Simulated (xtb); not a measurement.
**C4H5S (SMILES C=[C]C(C)=S) at GFN0-xTB**

Aim: the electronic atomisation energy of C4H5S at GFN0-xTB, from 4 runs. 

The calculation is run with xtb 6.7.1.

10 further runs of the same task are left out: 10 set aside as unsound or not needed.

### 1 Starting point

The species is C4H5S (10 atoms), meant as a doublet with charge 0. SMILES: `C=[C]C(C)=S`. Geometry: relaxed at GFN2-xTB. This is one conformer, not always the lowest.

Bond lengths: C1–C2 1.289 Å, C2–C3 1.319 Å, C3–C4 1.498 Å, C3–S5 1.728 Å, C1–H6 1.080 Å, C1–H7 1.080 Å, C4–H8 1.089 Å, C4–H9 1.087 Å, C4–H10 1.089 Å. Some angles: C1–C2–C3 177.3°, C2–C3–C4 123.6°, C2–C3–S5 118.3°, C4–C3–S5 118.1°, C2–C1–H6 122.1°, C2–C1–H7 122.0°, C3–C4–H8 109.7°, C3–C4–H9 110.8°, C3–C4–H10 109.7°, H6–C1–H7 115.9°.

### 2 Energy and gradient at GFN0-xTB

detailed.inp

```
$chrg 0
$spin 1
$end
```

coord

```
$coord angs
    -1.1268700     0.8426600     1.5747200  C
    -0.4500600     0.5399300     0.5200500  C
     0.2319300     0.2886100    -0.5810000  C
     0.8225700    -1.0497600    -0.9035000  C
     0.4575000     1.5715200    -1.7162200  S
    -0.6547000     1.2127300     2.4725500  H
    -2.2003000     0.7321500     1.6165800  H
     0.3862500    -1.4301400    -1.8259300  H
     0.6378600    -1.7574000    -0.0993300  H
     1.8958100    -0.9502900    -1.0579200  H
$end
```

On the command line:

```bash
$ xtb --input detailed.inp --grad --gfn 0 -- coord | tee coord.out
```

The log of the run:

```text
* xtb version 6.7.1
[...]
          :  # basis functions                  36          :
[...]
          :  # electrons                        27          :
[...]
 Zeroth order Hamiltonian       ...        0 min,  0.000 sec ( 15.071%)
[...]
         ::                     SUMMARY                     ::
         :::::::::::::::::::::::::::::::::::::::::::::::::::::
         :: total energy             -14.381846736103 Eh    ::
         :: gradient norm              0.034465975869 Eh/a0 ::
         :: HOMO-LUMO gap              3.749675967562 eV    ::
         ::.................................................::
         :: H0 energy                -14.601945089929 Eh    ::
         :: repulsion energy           0.238992926658 Eh    ::
         :: electrostat energy        -0.016203394675 Eh    ::
         :: -> Gsolv                   0.000000000000 Eh    ::
         ::    -> Gsasa                0.000000000000 Eh    ::
         ::    -> Gshift               0.000000000000 Eh    ::
         :: dispersion energy         -0.002691178157 Eh    ::
         :: short-range corr.          0.000000000000 Eh    ::
         :: add. restraining           0.000000000000 Eh    ::
         :: total charge               0.000000000000 e     ::
         :::::::::::::::::::::::::::::::::::::::::::::::::::::
[...]
        14        1.0003           -0.3867706             -10.5246 (HOMO)
        15                         -0.2489726              -6.7749 (LUMO)
[...]
          | TOTAL ENERGY              -14.381846736103 Eh   |
          | GRADIENT NORM               0.034465975869 Eh/α |
          | HOMO-LUMO GAP               3.749675967562 eV   |
           -------------------------------------------------
[...]
```

Standard error:

```text
normal termination of xtb
```

Run time: 0.025 s. Hardware: 1 thread of AMD EPYC 9R45 (Zen 5), shared host.

### 3 The C atom: a single-point energy at GFN0-xTB

input.inp

```
$chrg 0
$spin 2
$end
```

struc.tmol

```
$coord
      0.000000000000      0.000000000000      0.000000000000  c
$end
```

Run the same way, it converges to -1.87986 Eh (log not shown).

### 4 The H atom: the energy at GFN0-xTB

detailed.inp is that of step 2.

geom.xyz

```xyz
1

H      0.00000     0.00000     0.00000
```

Run the same way, it converges to -0.43814 Eh (log not shown).

### 5 The S atom: a single-point energy at GFN0-xTB

.CHRG

```
0
```

.UHF

```
2
```

in.coord

```
$coord angs
     0.0000000     0.0000000     0.0000000  S
$end
```

On the command line:

```bash
$ xtb --gfn 0 --sp -- in.coord > in.out 2> xtb.err
```

The log of the run:

```text
* xtb version 6.7.1
[...]
          :  # basis functions                  10          :
[...]
          :  # electrons                         6          :
[...]
 Zeroth order Hamiltonian       ...        0 min,  0.000 sec ( 20.390%)
[...]
         ::                     SUMMARY                     ::
         :::::::::::::::::::::::::::::::::::::::::::::::::::::
         :: total energy              -3.127794351053 Eh    ::
         :: gradient norm              0.000000000000 Eh/a0 ::
         :: HOMO-LUMO gap             10.350830400000 eV    ::
         ::.................................................::
         :: H0 energy                 -3.127794351053 Eh    ::
         :: repulsion energy           0.000000000000 Eh    ::
         :: electrostat energy         0.000000000000 Eh    ::
         :: -> Gsolv                   0.000000000000 Eh    ::
         ::    -> Gsasa                0.000000000000 Eh    ::
         ::    -> Gshift               0.000000000000 Eh    ::
         :: dispersion energy          0.000000000000 Eh    ::
         :: short-range corr.          0.000000000000 Eh    ::
         :: add. restraining           0.000000000000 Eh    ::
         :: total charge               0.000000000000 e     ::
         :::::::::::::::::::::::::::::::::::::::::::::::::::::
[...]
         4        1.3333           -0.4110956             -11.1865 (HOMO)
         5                         -0.0307096              -0.8357 (LUMO)
[...]
          | TOTAL ENERGY               -3.127794351053 Eh   |
          | GRADIENT NORM               0.000000000000 Eh/α |
          | HOMO-LUMO GAP              10.350830400000 eV   |
           -------------------------------------------------
[...]
```

Standard error:

```text
normal termination of xtb
```

It took 0.021 s on 1 thread of AMD EPYC 9R45 (Zen 5), shared host.

### 6 Results

Level: GFN0-xTB.

| quantity | value |
| --- | --- |
| molecule: total energy | -14.38185 Eh |
| molecule: dipole moment | 4.84 D |
| molecule: HOMO energy (partly filled) | -10.52 eV |
| molecule: LUMO energy | -6.77 eV |
| molecule: dispersion energy | -7.07 kJ/mol |
| molecule: largest force on an atom | 1.254 eV/Å |
| molecule: mean polarisability (D4 model) | 65.6 bohr³ |
| C atom: total energy | -1.87986 Eh |
| C atom: dipole moment | 0.00 D |
| C atom: HOMO energy (partly filled) | -9.80 eV |
| C atom: LUMO energy | -9.80 eV |
| C atom: mean polarisability (D4 model) | 12.3 bohr³ |
| H atom: total energy | -0.43814 Eh |
| H atom: dipole moment | 0.00 D |
| H atom: HOMO energy (partly filled) | -11.92 eV |
| H atom: mean polarisability (D4 model) | 5.0 bohr³ |
| S atom: total energy | -3.12779 Eh |
| S atom: dipole moment | 0.00 D |
| S atom: HOMO energy (partly filled) | -11.19 eV |
| S atom: LUMO energy | -0.84 eV |
| S atom: mean polarisability (D4 model) | 19.6 bohr³ |
| electronic atomisation energy | 42.012 eV |

What this shows: The method runs without spin polarisation, so open shells lack the exchange term that lowers high spin: such energies come out too high. The largest force (molecule) is 1.25 eV/Å: the shape isn't a stationary point for this species at this level. Taking the molecule apart into free atoms costs 42.01 eV (969 kcal/mol), before zero-point energy and without spin-orbit coupling. Tight-binding and semi-empirical models aren't fitted to free atoms, so this value can be far from the true one.
